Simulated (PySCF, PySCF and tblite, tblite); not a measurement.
**C₇H₁₄: a path driven as ring inversion, and NMR exchange**

Aim: the barrier and rate of ring inversion in C₇H₁₄ (`CC1CCCCC1`), and what it does to NMR lines.

Programs: PySCF 2.14.0 with density-fitted response routines of our own, and tblite 0.8.0. All values are computed, except where a source is named. Atoms count from 0 throughout.

## 1. The molecule as given

21 atoms, charge 0, multiplicity 1; geometry from: force field or distance geometry start.

Bonds of the start (Å): C0–C1 1.54, C0–H7 1.10, C0–H8 1.09, C0–H9 1.10, C1–C2 1.52, C1–C6 1.54, C1–H10 1.09, C2–C3 1.54, C2–H11 1.09, C2–H12 1.09, C3–C4 1.54, C3–H13 1.09, C3–H14 1.10, C4–C5 1.53, C4–H15 1.10, C4–H16 1.09, C5–C6 1.53, C5–H17 1.10, C5–H18 1.09, C6–H19 1.10, C6–H20 1.11.

## 2. GFN2-xTB relaxation, start minimum

The job: settings as JSON, then the geometry in Å.

```
{"job": {"xc": "GFN2-xTB", "basis": "xTB", "kind": "relax"}, "charge": 0, "multiplicity": 1}
C      2.426600    -0.242600    -0.068400
C      0.925000    -0.155700    -0.412800
C      0.387200     1.233900    -0.088300
C     -1.121700     1.334000    -0.377500
C     -1.898100     0.245400     0.386900
C     -1.358800    -1.146700     0.074600
C      0.145500    -1.235900     0.351600
H      2.990000     0.512600    -0.628900
H      2.825500    -1.229500    -0.319000
H      2.592100    -0.065300     1.003200
H      0.814000    -0.345700    -1.481600
H      0.561400     1.483700     0.962500
H      0.896900     1.990600    -0.683800
H     -1.294900     1.222700    -1.449100
H     -1.494600     2.324400    -0.075400
H     -2.959400     0.298600     0.117700
H     -1.835200     0.439400     1.461600
H     -1.888500    -1.894000     0.681400
H     -1.546000    -1.389300    -0.968400
H      0.509500    -2.232800     0.074600
H      0.314700    -1.131200     1.438700
```

Launch:

```sh
$ OMP_NUM_THREADS=1 python ens_run.py task.json out
```

This one command runs the whole study; its stages follow in the order run.

The program printed:

```text
step      E/eV     max force
  0    -602.78962    0.682
  1    -602.80722    0.178
  2    -602.81162    0.124
  3    -602.81440    0.131
  4    -602.81692    0.102
  5    -602.81854    0.096
  6    -602.81983    0.107
  7    -602.82092    0.080
  8    -602.82176    0.070
  9    -602.82245    0.068
 10    -602.82326    0.065
 11    -602.82437    0.097
 12    -602.82556    0.091
 13    -602.82637    0.056
 14    -602.82675    0.039
 15    -602.82700    0.044
 16    -602.82727    0.052
 17    -602.82752    0.037
 18    -602.82770    0.039
 19    -602.82786    0.041
 20    -602.82801    0.041
 21    -602.82816    0.034
 22    -602.82827    0.024
 23    -602.82834    0.023
 24    -602.82841    0.017
 25    -602.82845    0.017
 26    -602.82848    0.012
 27    -602.82850    0.009
 28    -602.82852    0.011
 29    -602.82854    0.013
 30    -602.82855    0.010
 31    -602.82856    0.008
 32    -602.82857    0.007
 33    -602.82858    0.007
 34    -602.82859    0.008
 35    -602.82860    0.007
 36    -602.82860    0.005
 37    -602.82861    0.005
 38    -602.82861    0.005
 39    -602.82862    0.004
 40    -602.82862    0.004
 41    -602.82863    0.004
 42    -602.82863    0.003
 43    -602.82863    0.004
 44    -602.82864    0.005
 45    -602.82864    0.006
 46    -602.82865    0.007
 47    -602.82866    0.008
 48    -602.82867    0.008
 49    -602.82868    0.005
 50    -602.82868    0.004
 51    -602.82868    0.003
```

Hardware: 1 thread of AMD EPYC 7B13, shared host.

The energy fell by 0.039 eV, and the atoms moved 0.04 Å (root mean square).

## 3. Relaxed scan, ring torsion 2 driven

The job: settings as JSON, then the geometry in Å.

```
{"job": {"xc": "GFN2-xTB", "basis": "xTB", "coordinate": [["t", [2, 3, 4, 5], 1.0]], "kind": "drive"}, "charge": 0, "multiplicity": 1}
C      2.414448    -0.242360    -0.086273
C      0.923369    -0.158469    -0.400647
C      0.371996     1.228361    -0.066965
C     -1.118845     1.314833    -0.380163
C     -1.890372     0.249666     0.392448
C     -1.349972    -1.137976     0.062094
C      0.141260    -1.219652     0.374517
H      2.968167     0.503996    -0.651969
H      2.805001    -1.225487    -0.340416
H      2.589694    -0.067930     0.973570
H      0.782571    -0.338608    -1.472899
H      0.531533     1.430551     0.995057
H      0.914303     1.987279    -0.635698
H     -1.272385     1.165970    -1.451773
H     -1.495200     2.307667    -0.123725
H     -2.952894     0.305121     0.145590
H     -1.785852     0.433399     1.464422
H     -1.890851    -1.895149     0.634131
H     -1.509091    -1.344062    -0.999192
H      0.518445    -2.213353     0.121889
H      0.295755    -1.066854     1.445532
```

The program printed:

```text
point  coordinate     E/eV
  0    -43.900     -602.77380
  1    -30.000     -602.64625
  2    -15.500     -602.49788
  3     -0.700     -602.38254
  4     14.400     -602.35142
  5     29.400     -602.40272
  6     43.900     -602.49746
  7     57.800     -602.57818
```

Hardware: 1 thread of AMD EPYC 7B13, shared host.

The highest point is number 4, 9.7 kcal/mol above the first.

## 4. Relaxed scan, ring torsion 5 driven

The job: settings as JSON, then the geometry in Å.

```
{"job": {"xc": "GFN2-xTB", "basis": "xTB", "coordinate": [["t", [5, 6, 1, 2], 1.0]], "kind": "drive"}, "charge": 0, "multiplicity": 1}
C      2.376062    -0.281803    -0.269904
C      0.859975    -0.188566    -0.415323
C      0.383117     1.261810    -0.234977
C     -1.063813     1.334529     0.267141
C     -1.874975     0.165564    -0.279214
C     -1.354757    -1.157402     0.296595
C      0.148219    -1.089296     0.592754
H      2.868069     0.389339    -0.970742
H      2.719185    -1.295332    -0.466936
H      2.679567    -0.007956     0.738776
H      0.593106    -0.530870    -1.420860
H      1.035038     1.772605     0.476912
H      0.469381     1.786059    -1.188976
H     -1.512904     2.281425    -0.038354
H     -1.086183     1.299429     1.357986
H     -1.793133     0.159961    -1.367852
H     -2.930835     0.288616    -0.031275
H     -1.889801    -1.396366     1.217851
H     -1.555225    -1.961687    -0.413964
H      0.574494    -2.093928     0.563000
H      0.316914    -0.693142     1.595992
```

The program printed:

```text
point  coordinate     E/eV
  0     53.100     -602.55471
  1     39.500     -602.46646
  2     25.600     -602.38228
  3     11.400     -602.33883
  4     -3.000     -602.36162
  5    -17.400     -602.48627
  6    -31.100     -602.62351
  7    -44.300     -602.73167
  8    -56.900     -602.75839
```

The highest point is number 3, 5.0 kcal/mol above the first.

## 5. Nudged elastic band, leg 1

The job: settings as JSON, then the geometry in Å.

```
{"job": {"xc": "GFN2-xTB", "basis": "xTB", "kind": "neb"}, "charge": 0, "multiplicity": 1}
C      2.414448    -0.242360    -0.086273
C      0.923369    -0.158469    -0.400647
C      0.371996     1.228361    -0.066965
C     -1.118845     1.314833    -0.380163
C     -1.890372     0.249666     0.392448
C     -1.349972    -1.137976     0.062094
C      0.141260    -1.219652     0.374517
H      2.968167     0.503996    -0.651969
H      2.805001    -1.225487    -0.340416
H      2.589694    -0.067930     0.973570
H      0.782571    -0.338608    -1.472899
H      0.531533     1.430551     0.995057
H      0.914303     1.987279    -0.635698
H     -1.272385     1.165970    -1.451773
H     -1.495200     2.307667    -0.123725
H     -2.952894     0.305121     0.145590
H     -1.785852     0.433399     1.464422
H     -1.890851    -1.895149     0.634131
H     -1.509091    -1.344062    -0.999192
H      0.518445    -2.213353     0.121889
H      0.295755    -1.066854     1.445532
```

The program printed:

```text
image   E - E0 / eV
  0       0.0000
  1       0.0836
  2       0.2845
  3       0.4487
  4       0.4608
  5       0.3208
  6       0.2309
```

Hardware: 1 thread of AMD EPYC 7B13, shared host.

The highest point is number 4, 10.6 kcal/mol above the first.

## 6. Saddle search, leg 1

The job: settings as JSON, then the geometry in Å.

```
{"job": {"xc": "GFN2-xTB", "basis": "xTB", "kind": "saddle"}, "charge": 0, "multiplicity": 1}
C      2.405677    -0.308882    -0.260857
C      0.890319    -0.198599    -0.403287
C      0.439166     1.238718    -0.153608
C     -1.081224     1.410614     0.039147
C     -1.971559     0.154168    -0.057755
C     -1.300023    -1.208839     0.195145
C      0.166305    -1.100926     0.590229
H      2.906844     0.395564    -0.921688
H      2.743940    -1.312733    -0.508836
H      2.704935    -0.090414     0.762605
H      0.609442    -0.500720    -1.418323
H      0.947394     1.585399     0.749845
H      0.780441     1.874405    -0.972751
H     -1.446586     2.121062    -0.704322
H     -1.248138     1.872137     1.013267
H     -2.433883     0.130832    -1.045686
H     -2.784892     0.281496     0.658862
H     -1.847979    -1.752676     0.966711
H     -1.354371    -1.807120    -0.717427
H      0.609288    -2.099299     0.594081
H      0.264903    -0.684187     1.594648
```

The program printed:

```text
step      E/eV     max force
  0    -602.36791   0.0551
  1    -602.35392   0.0857
  2    -602.34907   0.1861
  3    -602.35204   0.0258
  4    -602.35099   0.0297
  5    -602.35104   0.0081
  6    -602.35105   0.0014
lowest wavenumbers (cm-1): -230.3 42.2 197.9 222.5 306.8 404.6
```

Point group C1; 1 imaginary mode, 230i cm⁻¹, carried by C3, C4, H14, H13. Steps downhill from it reached both ends.

## 7. Nudged elastic band, leg 2

The job: settings as JSON, then the geometry in Å.

```
{"job": {"xc": "GFN2-xTB", "basis": "xTB", "kind": "neb"}, "charge": 0, "multiplicity": 1}
C      2.376062    -0.281803    -0.269904
C      0.859975    -0.188566    -0.415323
C      0.383117     1.261810    -0.234977
C     -1.063813     1.334529     0.267141
C     -1.874975     0.165564    -0.279214
C     -1.354757    -1.157402     0.296595
C      0.148219    -1.089296     0.592754
H      2.868069     0.389339    -0.970742
H      2.719185    -1.295332    -0.466936
H      2.679567    -0.007956     0.738776
H      0.593106    -0.530870    -1.420860
H      1.035038     1.772605     0.476912
H      0.469381     1.786059    -1.188976
H     -1.512904     2.281425    -0.038354
H     -1.086183     1.299429     1.357986
H     -1.793133     0.159961    -1.367852
H     -2.930835     0.288616    -0.031275
H     -1.889801    -1.396366     1.217851
H     -1.555225    -1.961687    -0.413964
H      0.574494    -2.093928     0.563000
H      0.316914    -0.693142     1.595992
```

The program printed:

```text
image   E - E0 / eV
  0       0.0000
  1       0.1029
  2       0.2419
  3       0.2305
  4       0.0783
  5      -0.0922
  6      -0.1652
```

Hardware: 1 thread of AMD EPYC 7B13, shared host.

The highest point is number 2, 5.6 kcal/mol above the first.

## 8. Saddle search, leg 2

The job: settings as JSON, then the geometry in Å.

```
{"job": {"xc": "GFN2-xTB", "basis": "xTB", "kind": "saddle"}, "charge": 0, "multiplicity": 1}
C      2.352273    -0.168721     0.058319
C      0.926938    -0.178039    -0.497193
C      0.334255     1.248274    -0.422720
C     -1.047000     1.349382     0.217276
C     -1.899581     0.165723    -0.211075
C     -1.354743    -1.072453     0.484524
C      0.137640    -1.311942     0.197399
H      2.973804     0.543926    -0.479674
H      2.807926    -1.153009    -0.028413
H      2.337823     0.112438     1.110325
H      0.989052    -0.440775    -1.558277
H      1.025231     1.902557     0.111689
H      0.257507     1.632166    -1.442713
H     -1.510329     2.292627    -0.079175
H     -0.966800     1.347412     1.306759
H     -1.861653     0.051002    -1.295557
H     -2.941404     0.319798     0.079014
H     -1.500887    -0.934491     1.558296
H     -1.925822    -1.955073     0.191957
H      0.231645    -2.194194    -0.438825
H      0.634122    -1.556607     1.138063
```

The program printed:

```text
step      E/eV     max force
  0    -602.35587   0.0520
  1    -602.34480   0.0557
  2    -602.33988   0.1000
  3    -602.34277   0.0218
  4    -602.34065   0.0405
  5    -602.33965   0.0471
  6    -602.33988   0.0200
  7    -602.34003   0.0373
  8    -602.34016   0.0033
lowest wavenumbers (cm-1): -158.0 41.4 278.7 304.1 356.8 386.0
```

Hardware: 1 thread of AMD EPYC 7B13, shared host.

Point group C1; 1 imaginary mode, 158i cm⁻¹, carried by C6, H20, H19, C0. Steps downhill from it reached both ends.

## 9. Shieldings, start: PBE0/pcSseg-1 in chloroform

The job: settings as JSON, then the geometry in Å.

```
{"job": {"kind": "nmr", "xc": "PBE0", "basis": "pcSseg-1", "solvent": "chloroform", "pop": false}, "charge": 0, "multiplicity": 1}
C      2.414448    -0.242360    -0.086273
C      0.923369    -0.158469    -0.400647
C      0.371996     1.228361    -0.066965
C     -1.118845     1.314833    -0.380163
C     -1.890372     0.249666     0.392448
C     -1.349972    -1.137976     0.062094
C      0.141260    -1.219652     0.374517
H      2.968167     0.503996    -0.651969
H      2.805001    -1.225487    -0.340416
H      2.589694    -0.067930     0.973570
H      0.782571    -0.338608    -1.472899
H      0.531533     1.430551     0.995057
H      0.914303     1.987279    -0.635698
H     -1.272385     1.165970    -1.451773
H     -1.495200     2.307667    -0.123725
H     -2.952894     0.305121     0.145590
H     -1.785852     0.433399     1.464422
H     -1.890851    -1.895149     0.634131
H     -1.509091    -1.344062    -0.999192
H      0.518445    -2.213353     0.121889
H      0.295755    -1.066854     1.445532
```

The program printed:

```text
coarse grid: 16288 points
cycle   1  E = -274.7136657318  dE =  6.743e-01  |g| = 4.459e-01  |ddm| = 3.870e+00
cycle   2  E = -274.6985589829  dE =  1.511e-02  |g| = 5.221e-01  |ddm| = 8.856e-01
cycle   3  E = -274.7700180667  dE = -7.146e-02  |g| = 4.199e-02  |ddm| = 4.960e-01
cycle   4  E = -274.7703272631  dE = -3.092e-04  |g| = 1.810e-02  |ddm| = 5.066e-02
cycle   5  E = -274.7703990307  dE = -7.177e-05  |g| = 4.706e-03  |ddm| = 1.664e-02
cycle   6  E = -274.7704042620  dE = -5.231e-06  |g| = 2.950e-04  |ddm| = 3.825e-03
final grid: 153664 points
cycle   7  E = -274.8163821951  dE = -7.343e-05  |g| = 9.808e-03  |ddm| = 4.156e-02
cycle   8  E = -274.8163719635  dE =  1.023e-05  |g| = 1.174e-02  |ddm| = 1.924e-02
cycle   9  E = -274.8164075500  dE = -3.559e-05  |g| = 7.166e-04  |ddm| = 1.053e-02
cycle  10  E = -274.8164076526  dE = -1.025e-07  |g| = 2.328e-04  |ddm| = 8.505e-04
cycle  11  E = -274.8164076647  dE = -1.217e-08  |g| = 5.435e-05  |ddm| = 1.926e-04
cycle  12  E = -274.8164076654  dE = -6.982e-10  |g| = 4.955e-06  |ddm| = 5.376e-05
converged SCF energy = -274.8164076654

GIAO shielding tensors (ppm)
atom      isotropic    diamagn.    paramagn.     s11        s22        s33       span
  0 C      161.847     245.900     -84.054    143.823    152.372    189.346     45.523
  1 C      150.233     246.632     -96.399    144.055    146.242    160.402     16.348
  2 C      148.300     248.031     -99.732    138.185    146.577    160.138     21.953
  3 C      156.498     246.781     -90.284    153.155    157.922    158.416      5.261
  4 C      156.893     247.165     -90.272    152.374    156.724    161.581      9.207
  5 C      156.492     246.786     -90.295    153.145    157.932    158.397      5.252
  6 C      148.292     248.034     -99.743    138.171    146.572    160.133     21.962
  7 H       30.630      29.242       1.388     26.240     28.133     37.518     11.278
  8 H       30.631      29.244       1.386     26.240     28.133     37.518     11.278
  9 H       31.039      29.943       1.097     27.396     29.180     36.542      9.146
 10 H       30.546      33.007      -2.460     26.696     29.894     35.049      8.353
 11 H       30.884      32.221      -1.337     27.321     30.025     35.306      7.985
 12 H       30.018      31.604      -1.586     25.039     29.237     35.780     10.741
 13 H       30.439      30.982      -0.542     26.794     28.363     36.161      9.367
 14 H       29.924      29.645       0.278     24.858     27.841     37.072     12.214
 15 H       29.987      29.204       0.783     25.179     27.687     37.096     11.917
 16 H       30.581      30.650      -0.069     27.228     28.178     36.338      9.110
 17 H       29.923      29.648       0.275     24.857     27.842     37.071     12.214
 18 H       30.439      30.984      -0.545     26.795     28.362     36.160      9.366
 19 H       30.019      31.608      -1.589     25.039     29.238     35.779     10.740
 20 H       30.883      32.223      -1.339     27.321     30.025     35.305      7.984
```

Wall time 22 s (1 thread of AMD EPYC 7B13, shared host); peak memory 1 GiB.

In short: HOMO -8.11 eV, LUMO 1.68 eV; dipole 0.10 D.

## 10. Shieldings, saddle of leg 2: PBE0/pcSseg-1 in chloroform

The job: settings as JSON, then the geometry in Å.

```
{"job": {"kind": "nmr", "xc": "PBE0", "basis": "pcSseg-1", "solvent": "chloroform", "pop": false}, "charge": 0, "multiplicity": 1}
C      2.316783    -0.119280     0.178386
C      0.956293    -0.189020    -0.519583
C      0.311199     1.214892    -0.550985
C     -0.980485     1.341509     0.244426
C     -1.909634     0.201052    -0.141277
C     -1.354598    -1.083716     0.454686
C      0.127104    -1.335042     0.116046
H      2.968691     0.593261    -0.323430
H      2.805156    -1.091869     0.165552
H      2.196345     0.193301     1.213878
H      1.147371    -0.470863    -1.560512
H      1.032396     1.949032    -0.186624
H      0.087965     1.474714    -1.588661
H     -1.439191     2.309422     0.031568
H     -0.776761     1.295152     1.316262
H     -1.967118     0.127293    -1.229260
H     -2.918450     0.372410     0.240146
H     -1.465747    -1.018513     1.539914
H     -1.951820    -1.935188     0.122497
H      0.187823    -2.189392    -0.560602
H      0.626677    -1.639155     1.037573
```

The program printed:

```text
coarse grid: 16288 points
cycle   1  E = -274.6964141799  dE =  6.506e-01  |g| = 4.394e-01  |ddm| = 3.868e+00
cycle   2  E = -274.6829312084  dE =  1.348e-02  |g| = 5.103e-01  |ddm| = 8.651e-01
cycle   3  E = -274.7512171157  dE = -6.829e-02  |g| = 3.969e-02  |ddm| = 4.835e-01
cycle   4  E = -274.7515003781  dE = -2.833e-04  |g| = 1.579e-02  |ddm| = 4.913e-02
cycle   5  E = -274.7515527997  dE = -5.242e-05  |g| = 5.172e-03  |ddm| = 1.578e-02
cycle   6  E = -274.7515591603  dE = -6.361e-06  |g| = 3.017e-04  |ddm| = 4.085e-03
final grid: 153664 points
cycle   7  E = -274.7963457291  dE = -5.848e-05  |g| = 9.697e-03  |ddm| = 3.814e-02
cycle   8  E = -274.7963350292  dE =  1.070e-05  |g| = 1.176e-02  |ddm| = 1.914e-02
cycle   9  E = -274.7963706391  dE = -3.561e-05  |g| = 5.663e-04  |ddm| = 1.051e-02
cycle  10  E = -274.7963707009  dE = -6.180e-08  |g| = 2.036e-04  |ddm| = 6.747e-04
cycle  11  E = -274.7963707102  dE = -9.378e-09  |g| = 5.136e-05  |ddm| = 1.874e-04
cycle  12  E = -274.7963707109  dE = -6.205e-10  |g| = 3.819e-06  |ddm| = 4.626e-05
converged SCF energy = -274.7963707109

GIAO shielding tensors (ppm)
atom      isotropic    diamagn.    paramagn.     s11        s22        s33       span
  0 C      157.679     247.063     -89.384    131.457    159.206    182.375     50.918
  1 C      164.421     243.736     -79.315    155.694    167.154    170.415     14.721
  2 C      152.283     246.075     -93.793    137.939    154.536    164.373     26.434
  3 C      160.207     246.953     -86.746    150.167    162.537    167.917     17.750
  4 C      160.573     247.725     -87.152    151.287    163.646    166.784     15.497
  5 C      161.756     245.501     -83.745    155.563    160.240    169.464     13.901
  6 C      159.339     245.023     -85.685    138.053    162.445    177.519     39.466
  7 H       30.794      29.538       1.256     26.300     28.241     37.841     11.541
  8 H       30.796      29.457       1.338     26.140     28.584     37.663     11.523
  9 H       30.812      30.565       0.247     27.209     29.515     35.713      8.505
 10 H       29.905      32.022      -2.117     26.258     27.202     36.256      9.998
 11 H       30.408      31.597      -1.189     25.348     30.246     35.629     10.282
 12 H       29.841      31.259      -1.418     25.074     28.603     35.846     10.773
 13 H       30.083      29.827       0.256     25.043     27.826     37.381     12.338
 14 H       30.704      31.184      -0.480     27.382     28.667     36.062      8.680
 15 H       30.770      30.983      -0.213     27.454     28.204     36.651      9.197
 16 H       30.135      29.460       0.676     25.354     27.632     37.420     12.067
 17 H       30.227      30.414      -0.187     25.255     28.998     36.427     11.171
 18 H       29.904      29.502       0.402     24.539     28.173     37.000     12.461
 19 H       29.633      30.821      -1.188     23.841     29.143     35.914     12.073
 20 H       30.585      31.606      -1.021     24.974     31.366     35.415     10.441
```

Wall time 22 s (1 thread of AMD EPYC 7B13, shared host); peak memory 0.95 GiB.

This run: HOMO -8.09 eV, LUMO 1.37 eV; dipole 0.13 D.

[end of part 1 of 2]
